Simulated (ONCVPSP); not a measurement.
# An ONCV potential for chlorine, from input to tests

Aim: build the potential from the settings below, then test how well it stands in for the atom: other configurations, scattering, ghost states and the plane-wave cutoff that it needs.

Program: ONCVPSP 4.0.1.1 (patched build). Reference atom: PBEsol, scalar-relativistic, spherical and spin-unpolarised. All values are calculated.

### Step 1. Starting point

Typed settings, in words:

```json
{"element": "chlorine (Cl, Z = 17)", "type": "optimised norm-conserving Vanderbilt (ONCV)", "frozen core": "[Ne]", "valence charge": "7", "reference configuration": "3s2 3p5", "partial waves": "3s: rc 1.05 bohr, ncon 4, nbas 7, qcut 5.4 1/bohr, 2 projectors, debl 0.5 Ha; 3p: rc 1.55 bohr, ncon 4, nbas 8, qcut 4.8 1/bohr, 2 projectors, debl 3 Ha; d scattering state at 0.47 Ha: rc 1.25 bohr, ncon 3, nbas 6, qcut 8.9 1/bohr, 3 projectors, debl 3.5 Ha", "local potential": "polynomial inside 0.75 bohr (lpopt 5, dvloc0 0 Ha)", "core correction": "Teter function, fcfact 2.75, rcfact 1.65"}
```

### Step 2. Generation

Input file Cl.dat:

```
# ATOM AND REFERENCE CONFIGURATION
# atsym  z   nc   nv     iexc    psfile
  Cl 17.00    3    2  -116133      upf
#
#   n    l    f
    1    0    2.00
    2    0    2.00
    2    1    6.00
    3    0    2.00
    3    1    5.00
#
# PSEUDOPOTENTIAL AND OPTIMIZATION
# lmax
    2
#
#   l,   rc,      ep,       ncon, nbas, qcut
    0    1.05    0.00    4    7    5.40
    1    1.55    0.00    4    8    4.80
    2    1.25    0.47    3    6    8.90
#
# LOCAL POTENTIAL
# lloc, lpopt,  rc(5),   dvloc0
    4    5    0.75    0.00
#
# VANDERBILT-KLEINMAN-BYLANDER PROJECTORs
# l, nproj, debl
    0    2    0.50
    1    2    3.00
    2    3    3.50
#
# MODEL CORE CHARGE
# icmod, fcfact, rcfact
    3    2.75    1.65
#
# LOG DERIVATIVE ANALYSIS
# epsh1, epsh2, depsh
   -2.00    5.00    0.02
#
# OUTPUT GRID
# rlmax, drl
    6.00    0.01
#
# TEST CONFIGURATIONS
# ncnf
    4
# nvcnf
#   n    l    f
    2
    3    0    2.00
    3    1    4.00
#
    2
    3    0    2.00
    3    1    3.00
#
    2
    3    0    2.00
    3    1    2.00
#
    2
    3    0    1.00
    3    1    6.00
#
```

Run with:

```
oncvpsp.x < Cl.dat > Cl.out
```

The output, Cl.out (without the consistency checks and plot data):

```text
ONCVPSP  (Optimized Norm-Conservinng Vanderbilt PSeudopotential)
scalar-relativistic version 4.0.1.1, modified

#   n    l    f        energy (Ha)
    1    0    2.00    -1.0094387E+02
    2    0    2.00    -9.2678490E+00
    2    1    6.00    -7.0345537E+00
    3    0    2.00    -7.5771173E-01
    3    1    5.00    -3.1463270E-01

Reference configufation results
  iterations    23
  all-electron total energy (Ha)   -4.60740811D+02

Begin loop to  construct optimized pseudo wave functions
and semi-local pseudopoentials for all angular momenta

WARNING wellstate: negative energy specified for n= 4 l=  0
WARNING scattering state with energy  0.25000000
WARNING will be used for the first projector

   Wellstate for l =  0  n =  4
     eigenvalue =   0.2500
     asymptotic potential =   0.7500
     half-point radius =  5.1815

Calculating optimized projector #   1

 for l=   0

    Fraction of norm inside rc  0.194461
    Optimizing pswf for qcut=   5.41 a_B^-1,  ecut=  14.61 Ha
    Residual kinetic energy error=  4.06D-03 Ha

    Energy error per electron        Cutoff
         Ha          eV             Ha
         0.01000     0.27211       11.06
         0.00100     0.02721       87.61
         0.00010     0.00272      113.70
         0.00001     0.00027      165.65

Calculating optimized projector #   2

 for l=   0

    Fraction of norm inside rc  0.042227
    Optimizing pswf for qcut=   5.41 a_B^-1,  ecut=  14.61 Ha
    Residual kinetic energy error=  1.39D-03 Ha

    Energy error per electron        Cutoff
         Ha          eV             Ha
         0.01000     0.27211        9.66
         0.00100     0.02721       15.56
         0.00010     0.00272      128.47
         0.00001     0.00027      162.38

   Wellstate for l =  1  n =  5
     eigenvalue =   2.6854
     asymptotic potential =   3.1854
     half-point radius =  3.2950

Calculating optimized projector #   1

 for l=   1

    Fraction of norm inside rc  0.414049
    Optimizing pswf for qcut=   4.80 a_B^-1,  ecut=  11.50 Ha
    Residual kinetic energy error=  2.18D-04 Ha

    Energy error per electron        Cutoff
         Ha          eV             Ha
         0.01000     0.27211        5.32
         0.00100     0.02721        7.40
         0.00010     0.00272       26.07
         0.00001     0.00027       79.28

Calculating optimized projector #   2

 for l=   1

    Fraction of norm inside rc  0.102303
    Optimizing pswf for qcut=   4.80 a_B^-1,  ecut=  11.50 Ha
    Residual kinetic energy error=  3.28D-04 Ha

    Energy error per electron        Cutoff
         Ha          eV             Ha
         0.01000     0.27211        7.03
         0.00100     0.02721        8.98
         0.00010     0.00272       20.50
         0.00001     0.00027       54.33

   Wellstate for l =  2  n =  3
     eigenvalue =   0.4700
     asymptotic potential =   0.9700
     half-point radius =  2.7712

   Wellstate for l =  2  n =  5
     eigenvalue =   3.9700
     asymptotic potential =   4.4700
     half-point radius =  2.8294

   Wellstate for l =  2  n =  6
     eigenvalue =   7.4700
     asymptotic potential =   7.9700
     half-point radius =  2.6553

Calculating optimized projector #   1

 for l=   2

    Fraction of norm inside rc  0.222149
    Optimizing pswf for qcut=   8.89 a_B^-1,  ecut=  39.51 Ha
    Residual kinetic energy error=  6.50D-05 Ha

    Energy error per electron        Cutoff
         Ha          eV             Ha
         0.01000     0.27211       22.49
         0.00100     0.02721       31.14
         0.00010     0.00272       38.27
         0.00001     0.00027       86.66

Calculating optimized projector #   2

 for l=   2

    Fraction of norm inside rc  0.119258
    Optimizing pswf for qcut=   8.89 a_B^-1,  ecut=  39.51 Ha
    Residual kinetic energy error=  1.08D-03 Ha

    Energy error per electron        Cutoff
         Ha          eV             Ha
         0.01000     0.27211       31.11
         0.00100     0.02721       39.80
         0.00010     0.00272       87.23
         0.00001     0.00027      116.24

Calculating optimized projector #   3

 for l=   2

    Fraction of norm inside rc  0.083017
    Optimizing pswf for qcut=   8.89 a_B^-1,  ecut=  39.51 Ha
    Residual kinetic energy error=  5.82D-03 Ha

    Energy error per electron        Cutoff
         Ha          eV             Ha
         0.01000     0.27211       37.27
         0.00100     0.02721       46.76
         0.00010     0.00272       91.26
         0.00001     0.00027      164.12

Construct Vanderbilt / Kleinmman-Bylander projectors

B matrix Hermiticity error, ll=   0
   1   2    4.4003E-05

  Orthonormal projector coefficients -3.8624E+01  8.0347E+00

B matrix Hermiticity error, ll=   1
   1   2   -1.7339E-04

  Orthonormal projector coefficients  6.9268E+00  7.7659E-01

B matrix Hermiticity error, ll=   2
   1   2   -1.6163E-04
   1   3    1.7311E-04
   2   3    1.6478E-04

  Orthonormal projector coefficients  3.7112E+01 -3.5999E+00 -2.0437E+00

Model core correction analysis
  based on d2Exc/dn_idn_j

d2excae - all-electron derivatives

   -3.492284D-02   -2.897180D-02
   -2.897271D-02   -2.683500D-02

d2excps - pseudofunction derivatives with no core correction

   -3.735326D-02   -3.081687D-02
   -3.081798D-02   -2.811940D-02

rms 2nd derivative error    1.895123E-03

rmatch, rhocmatch    0.8246    3.1066

Teter function model core charge with specified parameters

d2excps - pseudofunction derivatives with core correction

   -3.251560D-02   -2.751161D-02
   -2.751210D-02   -2.588096D-02

rms 2nd derivative error    1.656085E-03

Pseudoatom total energy  -15.023778

Diagnostic tests using Vanderbilt-Kleinman-Bylander pseudopotentials
  1 or more projectors used as specified by nproj input data

   l    rcore       rmatch      e in        delta e   norm test  slope test

   0   1.0538560   1.0858534  -0.7577117   0.0000013   1.0000590   1.0000399
   0   1.0538560   1.0858534   0.2500000   0.0000339   1.0002037   1.0002037

   1   1.5547123   1.6019167  -0.3146327  -0.0000023   1.0000335   1.0000566
   1   1.5547123   1.6019167   2.6853673   0.0000126   1.0002313   1.0002313

   2   1.2534953   1.2915542   0.4700000  -0.0000669   1.0001069   1.0001069
   2   1.2534953   1.2915542   3.9700000   0.0000221   1.0002223   1.0002223
   2   1.2534953   1.2915542   7.4700000   0.0000127   1.0003103   1.0003103

 Testing for bound ghosts
   n   l    E NL Schr. Eq   E Basis Diag.   E Cutoff

       0                       -8.329661    167.08  WARNING - GHOST(-)
   1   0       -0.757710       -0.712609    167.08

   2   1       -0.314635       -0.305461    124.65

 Testing for highly-localized positive-energy ghosts
       l    <radius>/rc     E Basis Diag.   E Cutoff

       0        0.896794       65.283675    167.08  WARNING - GHOST(+)

       2        0.481192      133.057405    163.08  WARNING - GHOST(+)

Test configuration 0

   n   l     f        eae           eps        diff
   1   0  2.0000 -100.94387123
   2   0  2.0000   -9.26784896
   2   1  6.0000   -7.03455371
   3   0  2.0000   -0.75771173   -0.75771038    1.35D-06
   3   1  5.0000   -0.31463270   -0.31463498   -2.28D-06

    Total energies and differences
      AE_ref= -4.60740811D+02  AE_tst= -4.60740811D+02  dif=  0.00D+00
      PS_ref= -1.50237779D+01  PS_tst= -1.50237779D+01  dif= -2.31D-14
      PSP excitation error=  2.31D-14

Test configuration 1

   n   l     f        eae           eps        diff
   1   0  2.0000 -101.42459736
   2   0  2.0000   -9.73857525
   2   1  6.0000   -7.50641650
   3   0  2.0000   -1.17629622   -1.17627181    2.44D-05
   3   1  4.0000   -0.71222314   -0.71212181    1.01D-04

    Total energies and differences
      AE_ref= -4.60740811D+02  AE_tst= -4.60232365D+02  dif=  5.08D-01
      PS_ref= -1.50237779D+01  PS_tst= -1.45153294D+01  dif=  5.08D-01
      PSP excitation error= -2.78D-06

Test configuration 2

   n   l     f        eae           eps        diff
   1   0  2.0000 -101.99702832
   2   0  2.0000  -10.29145545
   2   1  6.0000   -8.06143662
   3   0  2.0000   -1.64725619   -1.64722583    3.04D-05
   3   1  3.0000   -1.16248711   -1.16220493    2.82D-04

    Total energies and differences
      AE_ref= -4.60740811D+02  AE_tst= -4.59299011D+02  dif=  1.44D+00
      PS_ref= -1.50237779D+01  PS_tst= -1.35820921D+01  dif=  1.44D+00
      PSP excitation error=  1.14D-04

Test configuration 3

   n   l     f        eae           eps        diff
   1   0  2.0000 -102.65275710
   2   0  2.0000  -10.91661281
   2   1  6.0000   -8.68988166
   3   0  2.0000   -2.16031144   -2.16048060   -1.69D-04
   3   1  2.0000   -1.65602073   -1.65563932    3.81D-04

    Total energies and differences
      AE_ref= -4.60740811D+02  AE_tst= -4.57893165D+02  dif=  2.85D+00
      PS_ref= -1.50237779D+01  PS_tst= -1.21764974D+01  dif=  2.85D+00
      PSP excitation error=  3.66D-04

Test configuration 4

   n   l     f        eae           eps        diff
   1   0  2.0000 -100.99391921
   2   0  2.0000   -9.31767071
   2   1  6.0000   -7.08366298
   3   0  1.0000   -0.78183117   -0.78188499   -5.38D-05
   3   1  6.0000   -0.33460101   -0.33464468   -4.37D-05

    Total energies and differences
      AE_ref= -4.60740811D+02  AE_tst= -4.60295637D+02  dif=  4.45D-01
      PS_ref= -1.50237779D+01  PS_tst= -1.45785889D+01  dif=  4.45D-01
      PSP excitation error= -1.44D-05
```

Wall time 4 s (1 thread of Neoverse-V1, shared host).

The projector energies used in the s channel were -0.758, 0.250 Ha; the program set a typed value aside.

Partial waves on a coarse radial grid (AE all-electron, PS pseudo):

```
r (bohr)    3s AE   3s PS    3p AE   3p PS
   0.078   0.1737  0.0294  -0.1410  0.0067
   0.155  -0.1461  0.0581  -0.2995  0.0260
   0.232  -0.3757  0.0897  -0.3602  0.0569
   0.310  -0.4358  0.1310  -0.3295  0.0985
   0.388  -0.3627  0.1861  -0.2370  0.1491
   0.465  -0.2141  0.2526  -0.1135  0.2066
   0.542  -0.0322  0.3249   0.0220  0.2696
   0.620   0.1567  0.3985   0.1579  0.3367
   0.698   0.3323  0.4722   0.2842  0.4045
   0.775   0.4837  0.5487   0.3954  0.4694
   0.852   0.6095  0.6307   0.4913  0.5306
   0.930   0.7105  0.7139   0.5726  0.5876
   1.008   0.7858  0.7859   0.6382  0.6388
   1.085   0.8374  0.8373   0.6886  0.6830
   1.162   0.8690  0.8689   0.7258  0.7196
   1.240   0.8838  0.8837   0.7518  0.7476
   1.318   0.8843  0.8842   0.7675  0.7656
   1.395   0.8735  0.8734   0.7744  0.7739
   1.472   0.8538  0.8537   0.7742  0.7741
   1.550   0.8270  0.8269   0.7679  0.7679
   1.628   0.7951  0.7951   0.7566  0.7566
   1.705   0.7602  0.7602   0.7417  0.7416
   1.782   0.7231  0.7230   0.7237  0.7236
   1.860   0.6842  0.6842   0.7030  0.7030
   1.938   0.6448  0.6448   0.6806  0.6806
   2.015   0.6062  0.6062   0.6572  0.6572
```

Densities times 4π (e/bohr³); a dash where the program caps the true core:

```
r (bohr)  pseudo valence  true core  model core
   0.078           0.321          –       8.454
   0.232          0.5995          –       7.791
   0.388           1.199          –       6.593
   0.542           1.955          –       5.132
   0.698           2.594      9.293       3.634
   0.852           3.035      2.452       2.346
   1.008           3.224     0.6316       1.351
   1.162           3.036     0.1657      0.6948
   1.318           2.588    0.04285      0.3061
   1.472           2.056    0.01136      0.1139
   1.628           1.557   0.002978     0.03243
   1.782           1.154  0.0008002    0.006225
   1.938          0.8381  0.0002134   0.0004192
```

### Step 3. Transferability, from the output's test configurations

The tests as a table, with energies relative to 3s2 3p5.

| valence configuration | charge | ΔE all-electron (eV) | error AE − PS (meV) |
| --- | --- | --- | --- |
| 3s2 3p4 | +1 | 13.836 | -0.1 |
| 3s2 3p3 | +2 | 39.233 | +3.1 |
| 3s2 3p2 | +3 | 77.488 | +10.0 |
| 3s1 3p6 | 0 | 12.114 | -0.4 |

### Step 4. Logarithmic derivatives

Taken from the files of the generation run. The phase is arctan(r·R′/R) of the radial function R, unwrapped, with energies in Ha. A pole is an energy at which the radial function vanishes at the test radius. The pseudo phase is shifted by a multiple of π to meet the all-electron one at the reference energy. Levels narrower than the energy grid can be missing from the poles. The last column is the largest difference on the grid between −0.5 and +0.5 Ha.

```tsv
channel	radius (bohr)	reference (Ha)	poles AE	poles PS	window around the reference with phases within 0.05 rad (Ha)	largest difference near zero (rad)
s	1.07	-0.76	none	none	the whole range	0.000
p	1.57	-0.31	1.83	1.83	the whole range	0.000
d	1.27	0.47	3.91	3.91	the whole range	0.000
```

Phases (rad) along the scan:

```
E (Ha)    d AE    d PS    p AE    p PS
 -1.98   0.975   0.976   0.879   0.878
 -1.62   0.897   0.897   0.683   0.682
 -1.26   0.790   0.790   0.349   0.348
 -0.90   0.642   0.642  -0.161  -0.161
 -0.54   0.431   0.431  -0.673  -0.673
 -0.18   0.141   0.141  -1.012  -1.012
  0.18  -0.213  -0.213  -1.212  -1.212
  0.54  -0.558  -0.558  -1.339  -1.339
  0.90  -0.834  -0.834  -1.426  -1.426
  1.26  -1.032  -1.033  -1.491  -1.491
  1.62  -1.174  -1.174  -1.544  -1.544
  1.98  -1.278  -1.278  -1.589  -1.589
  2.34  -1.357  -1.357  -1.631  -1.631
  2.70  -1.419  -1.419  -1.673  -1.673
  3.06  -1.472  -1.472  -1.718  -1.718
  3.42  -1.516  -1.516  -1.769  -1.770
  3.78  -1.557  -1.557  -1.833  -1.834
  4.14  -1.594  -1.594  -1.919  -1.923
  4.50  -1.631  -1.631  -2.050  -2.059
  4.86  -1.667  -1.667  -2.272  -2.301
```

### Step 5. Convergence and ghost test

From the same output: the cutoffs (Ha) at which the residual kinetic energy of the hardest occupied pseudo-wave falls to 1 and 0.1 mHa per electron are 88 Ha and 114 Ha.

The program's own ghost test: GHOST(-) flagged for s at -226.7 eV; GHOST(+) flagged for s at 1776.5 eV, d at 3620.7 eV.

Cutoff (Ha) at which the first wave of each channel reaches a given error (Ha per electron):

```
  error      s     p     d
1.0e-02   11.1   5.3  22.5
3.2e-03   24.9   6.4  27.2
1.0e-03   87.6   7.4  31.1
3.2e-04  103.0   9.3  34.6
1.0e-04  113.7  26.1  38.3
3.2e-05  129.7  67.9  54.0
1.0e-05  165.7  79.3  86.7
```

### Step 6. Outcome

| quantity | value |
| --- | --- |
| cutoffs for 1 and 0.1 mHa per electron, occupied waves | 88 Ha and 114 Ha |
| bound ghosts | s at -226.66 eV |
| GHOST(+) flags | s at 1776 eV (1 near or above the test basis's cutoff) |
| largest test error (AE − PS) | +10.0 meV, for 3s2 3p2 |
| largest phase difference near zero energy, channels read | 0.000 rad |
| rms error of d²Exc/dn², without and with the model core | 1.90 and 1.66 mHa |
| projector energies reset by the program | s: -0.758, 0.250 Ha |

**Reading.** It has a bound ghost (s), a state that the atom doesn't have, and that rules the file out. By total energies transferability is good: the largest error is 10.0 meV on 77.5 eV, for 3s2 3p2. Atomic tests can pass in spite of a ghost, since they solve only for the levels asked. By its cutoff, 88 Ha for the looser tolerance, it is very hard. At the looser tolerance the 3s wave is the slowest; 3p needs 7 Ha. Near zero energy the phases of the channels with partial waves agree within 0.001 rad. The program also flags highly localised states, GHOST(+) (s).
